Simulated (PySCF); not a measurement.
# NiF₂: ligand-field states, spin distribution, part 2 of 2

PySCF 2.14.0. Atoms count from 0. Earlier steps stand in the parts before.

## (6) Spin distribution: unrestricted DFT, spin states

The job: settings as JSON, then the geometry in Å.

```
{"job": {"kind": "spin", "xc": "B3LYP"}, "charge": 0, "metal": "Ni", "open_shell": "d8"}
Ni     0.000000     0.000000     0.000000
F     -0.000000     0.000000     1.723558
F      0.000000     0.000000    -1.723529
```

Method: unrestricted DFT energies of the spin multiplicities at one geometry, beside CASSCF and NEVPT2 of the metal shell.

The program printed:

```text
multiplicity 3
final grid: 36248 points
cycle   1  E = -1720.4021017104  dE = -5.545e-02  |g| = 1.508e-01  |ddm| = 4.236e-01
cycle   2  E = -1720.3976418395  dE =  4.460e-03  |g| = 2.089e-01  |ddm| = 2.129e-01
cycle   3  E = -1720.4110603047  dE = -1.342e-02  |g| = 4.775e-02  |ddm| = 1.262e-01
cycle   4  E = -1720.4118984512  dE = -8.381e-04  |g| = 4.147e-02  |ddm| = 3.997e-02
cycle   5  E = -1720.4131275501  dE = -1.229e-03  |g| = 1.323e-02  |ddm| = 5.067e-02
cycle   6  E = -1720.4142511888  dE = -1.124e-03  |g| = 1.455e-02  |ddm| = 8.316e-02
cycle   7  E = -1720.4147476826  dE = -4.965e-04  |g| = 6.343e-03  |ddm| = 5.870e-02
cycle   8  E = -1720.4149318604  dE = -1.842e-04  |g| = 1.235e-03  |ddm| = 5.290e-02
cycle   9  E = -1720.4149405374  dE = -8.677e-06  |g| = 6.736e-04  |ddm| = 1.358e-02
cycle  10  E = -1720.4149406732  dE = -1.358e-07  |g| = 3.661e-04  |ddm| = 7.659e-04
converged SCF energy = -1720.4149406732
multiplicity 1
final grid: 36248 points
cycle   1  E = -1720.3472106073  dE = -5.741e-02  |g| = 2.567e-01  |ddm| = 3.881e-01
cycle   2  E = -1720.3055405403  dE =  4.167e-02  |g| = 5.776e-01  |ddm| = 2.588e-01
cycle   3  E = -1720.3558713231  dE = -5.033e-02  |g| = 1.048e-01  |ddm| = 1.818e-01
cycle   4  E = -1720.3590591690  dE = -3.188e-03  |g| = 1.901e-02  |ddm| = 5.606e-02
cycle   5  E = -1720.3591596148  dE = -1.004e-04  |g| = 7.529e-03  |ddm| = 9.646e-03
cycle   6  E = -1720.3591726089  dE = -1.299e-05  |g| = 9.972e-04  |ddm| = 3.053e-03
cycle   7  E = -1720.3591729022  dE = -2.933e-07  |g| = 9.864e-05  |ddm| = 7.673e-04
converged SCF energy = -1720.3591729022
```

Wall time 3.4 s (1 thread of Arm Neoverse V1, shared host); peak memory 0.34 GiB.

## (7) Spin distribution: unrestricted DFT, spin states

The job: settings as JSON, then the geometry in Å.

```
{"job": {"kind": "spin", "xc": "PBE0"}, "charge": 0, "metal": "Ni", "open_shell": "d8"}
Ni     0.000000     0.000000     0.000000
F     -0.000000     0.000000     1.723558
F      0.000000     0.000000    -1.723529
```

Method: unrestricted DFT energies of the spin multiplicities at one geometry, beside CASSCF and NEVPT2 of the metal shell.

The program printed:

```text
multiplicity 3
final grid: 36248 points
cycle   1  E = -1719.9270291618  dE = -4.450e-02  |g| = 1.338e-01  |ddm| = 3.562e-01
cycle   2  E = -1719.9263215060  dE =  7.077e-04  |g| = 1.662e-01  |ddm| = 1.719e-01
cycle   3  E = -1719.9348470775  dE = -8.526e-03  |g| = 3.085e-02  |ddm| = 9.787e-02
cycle   4  E = -1719.9358361578  dE = -9.891e-04  |g| = 3.440e-02  |ddm| = 4.179e-02
cycle   5  E = -1719.9370462473  dE = -1.210e-03  |g| = 1.357e-02  |ddm| = 4.674e-02
cycle   6  E = -1719.9385634644  dE = -1.517e-03  |g| = 1.433e-02  |ddm| = 9.115e-02
cycle   7  E = -1719.9392835582  dE = -7.201e-04  |g| = 6.571e-03  |ddm| = 6.666e-02
cycle   8  E = -1719.9396098202  dE = -3.263e-04  |g| = 1.665e-03  |ddm| = 6.802e-02
cycle   9  E = -1719.9396291030  dE = -1.928e-05  |g| = 3.525e-04  |ddm| = 1.788e-02
cycle  10  E = -1719.9396295560  dE = -4.530e-07  |g| = 2.153e-04  |ddm| = 2.179e-03
converged SCF energy = -1719.9396295560
multiplicity 1
final grid: 36248 points
cycle   1  E = -1719.8699845118  dE = -4.835e-02  |g| = 2.337e-01  |ddm| = 3.365e-01
cycle   2  E = -1719.8452197911  dE =  2.476e-02  |g| = 4.715e-01  |ddm| = 2.224e-01
cycle   3  E = -1719.8785061197  dE = -3.329e-02  |g| = 7.917e-02  |ddm| = 1.431e-01
cycle   4  E = -1719.8803122934  dE = -1.806e-03  |g| = 1.852e-02  |ddm| = 4.428e-02
cycle   5  E = -1719.8804183902  dE = -1.061e-04  |g| = 6.378e-03  |ddm| = 1.050e-02
cycle   6  E = -1719.8804285567  dE = -1.017e-05  |g| = 3.315e-04  |ddm| = 3.566e-03
cycle   7  E = -1719.8804286033  dE = -4.655e-08  |g| = 5.492e-05  |ddm| = 4.157e-04
converged SCF energy = -1719.8804286033
```

Wall time 3.2 s (1 thread of Arm Neoverse V1, shared host); peak memory 0.34 GiB.

## (8) Ligand-field states: state-averaged CASSCF (basis x2c-TZVPall)

The job: settings as JSON, then the geometry in Å.

```
{"job": {"kind": "lf", "basis": "x2c-TZVPall", "nevpt": true}, "charge": 0, "metal": "Ni", "open_shell": "d8"}
Ni     0.000000     0.000000     0.000000
F     -0.000000     0.000000     1.723558
F      0.000000     0.000000    -1.723529
```

Method: state-averaged CASSCF of the metal d shell, SC-NEVPT2 on the averaged canonical orbitals, state-interaction spin-orbit coupling.

The program printed:

```text
basis functions 110, electrons 46, active (8e, 5o)
stage 1: DIIS on the effective Fock matrix, level shift 0.30
cycle   1  E = -1713.7470718714  dE = -1.714e+03  max|g| = 2.913e+00
cycle   2  E = -1716.1248562266  dE = -2.378e+00  max|g| = 2.397e+00
cycle   3  E = -1716.4116858273  dE = -2.868e-01  max|g| = 2.084e+00
cycle   4  E = -1718.1702281310  dE = -1.759e+00  max|g| = 1.387e-01
cycle   5  E = -1718.2250904709  dE = -5.486e-02  max|g| = 1.516e-01
cycle   6  E = -1718.2321665942  dE = -7.076e-03  max|g| = 8.504e-02
cycle   7  E = -1718.2366773752  dE = -4.511e-03  max|g| = 3.821e-02
cycle   8  E = -1718.2349982660  dE =  1.679e-03  max|g| = 4.794e-02
cycle   9  E = -1718.2350508989  dE = -5.263e-05  max|g| = 5.055e-02
cycle  10  E = -1718.2358319180  dE = -7.810e-04  max|g| = 4.733e-02
cycle  11  E = -1718.2348726048  dE =  9.593e-04  max|g| = 5.113e-02
cycle  12  E = -1718.2333732928  dE =  1.499e-03  max|g| = 5.694e-02
cycle  13  E = -1718.2318314175  dE =  1.542e-03  max|g| = 6.017e-02
cycle  14  E = -1718.2285892654  dE =  3.242e-03  max|g| = 6.921e-02
cycle  15  E = -1718.2247005407  dE =  3.889e-03  max|g| = 7.811e-02
stage 2: quasi-Newton rotations from the point of smallest gradient
cycle  17  E = -1718.2410472179  dE = -4.370e-03  max|g| = 2.964e-02
cycle  18  E = -1718.2414187222  dE = -3.715e-04  max|g| = 2.782e-02
cycle  19  E = -1718.2417685640  dE = -3.498e-04  max|g| = 3.670e-03
cycle  20  E = -1718.2417877133  dE = -1.915e-05  max|g| = 1.575e-03
cycle  21  E = -1718.2417915920  dE = -3.879e-06  max|g| = 8.058e-04
cycle  22  E = -1718.2417919565  dE = -3.645e-07  max|g| = 1.957e-04
cycle  23  E = -1718.2417919902  dE = -3.368e-08  max|g| = 4.423e-05
cycle  24  E = -1718.2417919932  dE = -2.970e-09  max|g| = 1.570e-05
cycle  25  E = -1718.2417919934  dE = -2.301e-10  max|g| = 3.345e-06
converged average energy = -1718.2417919934

 mult deg   label        CASSCF/cm-1   NEVPT2/cm-1
   3   1   3Sigmag-            0.0           0.0
   3   2   3Pig             -368.3         312.9
   3   2   3Deltag          1529.9        4031.5
   3   2   3Phig            4205.3        6311.5
   1   1   1Sigmag+        13675.5       11959.4
   1   2   1Deltag         15422.6       14215.1
   1   2   1Pig            15909.6       14445.4
   3   2   3Pig            18431.2       17128.9
   1   1   1Sigmag+        23192.3       22065.3
   1   2   1Pig            22964.3       22325.4
   1   2   1Deltag         23911.3       22856.2
   3   1   3Sigmag-        27806.3       28659.2
   1   2   1Phig           29034.7       28881.2
   1   2   1Gammag         34969.7       36962.4
   1   1   1Sigmag+        63310.4       56917.0

spin-orbit levels / cm-1
      0.00  x1  3Sigmag- 0.63 3Pig 0.36
    149.16  x2  3Sigmag- 0.57 3Pig 0.42
    673.44  x2  3Pig 0.97
   1463.13  x1  3Pig 1.00
   1660.88  x2  3Pig 0.56 3Sigmag- 0.43
   2175.16  x1  3Pig 0.63 3Sigmag- 0.36
   4099.79  x2  3Deltag 0.97 3Phig 0.03
   4857.04  x2  3Deltag 0.95
   5556.47  x2  3Deltag 0.97
   6141.36  x2  3Phig 1.00
   7228.99  x2  3Phig 0.97 3Deltag 0.03
   8083.46  x2  3Phig 0.96
  12826.69  x1  1Sigmag+ 0.99
  14948.27  x2  1Deltag 0.90 3Pig 0.08
  15204.55  x2  1Pig 0.95 3Pig 0.04
  17865.92  x2  3Pig 0.92 1Deltag 0.08
  17996.59  x2  3Pig 0.94 1Pig 0.04
  18211.96  x1  3Pig 0.99
  18272.56  x1  3Pig 1.00
  22912.38  x1  1Sigmag+ 0.99
  23217.13  x2  1Pig 0.98
  23704.41  x2  1Deltag 1.00
  29514.52  x1  3Sigmag- 0.99
  29531.09  x2  3Sigmag- 0.99
  29720.26  x2  1Phig 1.00
  37799.67  x2  1Gammag 1.00
  57814.59  x1  1Sigmag+ 1.00
```

Run time: 2.7 s. Hardware: 1 thread of Arm Neoverse V1, shared host; peak memory 0.34 GiB.

Warnings kept with the result: spin Hamiltonian not valid, low-lying orbital states.

Key values:

```
             quantity     value
spin-orbit constant ζ  640 cm⁻¹
```

Powder susceptibility:

```csv
T (K),χT (cm³ K/mol),μ(eff)
2,0.063,0.71
20,0.634,2.25
100,2.393,4.38
300,3.005,4.90
```

## (9) Ligand-field states: state-averaged CASSCF (avg hs)

The job: settings as JSON, then the geometry in Å.

```
{"job": {"kind": "lf", "basis": {"metal": "x2c-TZVPall", "ligand": "x2c-SVPall"}, "nevpt": true, "avg": "hs"}, "charge": 0, "metal": "Ni", "open_shell": "d8"}
Ni     0.000000     0.000000     0.000000
F     -0.000000     0.000000     1.723558
F      0.000000     0.000000    -1.723529
```

Method: state-averaged CASSCF of the metal d shell, SC-NEVPT2 on the averaged canonical orbitals, state-interaction spin-orbit coupling.

The program printed:

```text
basis functions 76, electrons 46, active (8e, 5o)
stage 1: DIIS on the effective Fock matrix, level shift 0.30
cycle   1  E = -1713.7003279950  dE = -1.714e+03  max|g| = 2.842e+00
cycle   2  E = -1716.0446237378  dE = -2.344e+00  max|g| = 2.399e+00
cycle   3  E = -1716.5209030980  dE = -4.763e-01  max|g| = 2.288e+00
cycle   4  E = -1717.9586083527  dE = -1.438e+00  max|g| = 1.091e-01
cycle   5  E = -1718.0041348761  dE = -4.553e-02  max|g| = 1.242e-01
cycle   6  E = -1718.0091480160  dE = -5.013e-03  max|g| = 6.956e-02
cycle   7  E = -1718.0166954353  dE = -7.547e-03  max|g| = 2.787e-02
cycle   8  E = -1718.0135263570  dE =  3.169e-03  max|g| = 4.519e-02
cycle   9  E = -1718.0096254211  dE =  3.901e-03  max|g| = 6.481e-02
cycle  10  E = -1718.0023221916  dE =  7.303e-03  max|g| = 8.387e-02
cycle  11  E = -1718.0004595555  dE =  1.863e-03  max|g| = 9.025e-02
cycle  12  E = -1717.9890178043  dE =  1.144e-02  max|g| = 1.144e-01
cycle  13  E = -1717.9607628300  dE =  2.825e-02  max|g| = 1.574e-01
cycle  14  E = -1717.8955082729  dE =  6.525e-02  max|g| = 2.195e-01
cycle  15  E = -1717.6807246436  dE =  2.148e-01  max|g| = 3.687e-01
stage 2: quasi-Newton rotations from the point of smallest gradient
cycle  17  E = -1718.0192349174  dE = -2.539e-03  max|g| = 1.575e-02
cycle  18  E = -1718.0193763730  dE = -1.415e-04  max|g| = 1.664e-02
cycle  19  E = -1718.0194723290  dE = -9.596e-05  max|g| = 2.151e-03
cycle  20  E = -1718.0194793337  dE = -7.005e-06  max|g| = 1.005e-03
cycle  21  E = -1718.0194806592  dE = -1.326e-06  max|g| = 1.748e-04
cycle  22  E = -1718.0194806922  dE = -3.295e-08  max|g| = 9.163e-05
cycle  23  E = -1718.0194806994  dE = -7.244e-09  max|g| = 1.963e-05
cycle  24  E = -1718.0194806999  dE = -4.229e-10  max|g| = 5.357e-06
converged average energy = -1718.0194806999

 mult deg   label        CASSCF/cm-1   NEVPT2/cm-1
   3   1   3Sigmag-            0.0           0.0
   3   2   3Pig             -336.7         283.0
   3   2   3Deltag          1498.8        3827.6
   3   2   3Phig            4104.0        6106.2
   1   1   1Sigmag+        13900.6       12062.4
   1   2   1Deltag         15496.4       14175.2
   1   2   1Pig            16066.0       14501.5
   3   2   3Pig            18488.9       17028.5
   1   1   1Sigmag+        23228.2       21992.5
   1   2   1Pig            23005.1       22202.6
   1   2   1Deltag         24026.8       22815.0
   3   1   3Sigmag-        27628.9       28298.0
   1   2   1Phig           29017.6       28724.0
   1   2   1Gammag         34773.1       36564.3
   1   1   1Sigmag+        63420.6       56770.2

spin-orbit levels / cm-1
      0.00  x1  3Sigmag- 0.63 3Pig 0.37
    146.72  x2  3Sigmag- 0.56 3Pig 0.43
    653.47  x2  3Pig 0.97
   1449.75  x1  3Pig 1.00
   1660.22  x2  3Pig 0.54 3Sigmag- 0.44
   2178.28  x1  3Pig 0.62 3Sigmag- 0.37
   3910.14  x2  3Deltag 0.97 3Phig 0.03
   4675.03  x2  3Deltag 0.95
   5375.59  x2  3Deltag 0.97
   5950.96  x2  3Phig 1.00
   7040.96  x2  3Phig 0.97 3Deltag 0.03
   7898.45  x2  3Phig 0.96
  12942.89  x1  1Sigmag+ 0.99
  14913.03  x2  1Deltag 0.90 3Pig 0.08
  15263.78  x2  1Pig 0.94 3Pig 0.05
  17790.63  x2  3Pig 0.91 1Deltag 0.08
  17927.19  x2  3Pig 0.94 1Pig 0.05
  18130.57  x1  3Pig 0.98
  18188.99  x1  3Pig 1.00
  22853.33  x1  1Sigmag+ 0.98
  23107.49  x2  1Pig 0.98
  23679.22  x2  1Deltag 1.00
  29172.69  x1  3Sigmag- 0.99
  29187.46  x2  3Sigmag- 0.99
  29579.43  x2  1Phig 1.00
  37417.95  x2  1Gammag 1.00
  57684.10  x1  1Sigmag+ 1.00
```

Run time: 1.7 s. Hardware: 1 thread of Arm Neoverse V1, shared host; peak memory 0.34 GiB.

Warnings kept with the result: spin Hamiltonian not valid, low-lying orbital states.

In short:

| quantity | value |
| --- | --- |
| spin-orbit constant ζ | 642 cm⁻¹ |

Powder susceptibility:

```csv
T (K),χT (cm³ K/mol),μ(eff)
2,0.065,0.72
20,0.651,2.28
100,2.432,4.41
300,3.038,4.93
```

## (10) The runs side by side

From the NEVPT2 states (cm⁻¹; the spread is that of the fitted one-electron ligand-field levels):

| step | setting | ground state | next state | orbital spread | Racah B | ζ | μ(eff), 300 K |
| --- | --- | --- | --- | --- | --- | --- | --- |
| 3 | as given | 3Sigmag- | 3Pig at 334 | 9130 | 1106 | 640 | 4.90 |
| 8 | basis x2c-TZVPall | 3Sigmag- | 3Pig at 313 | 9256 | 1103 | 640 | 4.90 |
| 9 | avg hs | 3Sigmag- | 3Pig at 283 | 9026 | 1104 | 642 | 4.93 |

## (11) Results

The summary covers parts 1 to 2.

```
                                                         quantity           value
                                                      point group           Dinfh
                             rotational constants (main isotopes)  4.48, 4.48 GHz
            spin-orbit constant ζ (step 3, state-averaged CASSCF)        640 cm⁻¹
ground multiplicity, μ(eff) at 300 K (step 3, 2 donors at 1.72 Å)      3, 4.90 μB
ground multiplicity, μ(eff) at 300 K (step 8, 2 donors at 1.72 Å)      3, 4.90 μB
ground multiplicity, μ(eff) at 300 K (step 9, 2 donors at 1.72 Å)      3, 4.93 μB
```

The optimisation took 3 steps and gained 0.014 eV; among the close pairs (by a distance rule), Ni0–F2 changed most, from 1.753 to 1.724 Å. In step 3, χT goes from 0.06 at 2 K to 3.00 cm³ K/mol at 300 K, as higher levels fill or mix in.
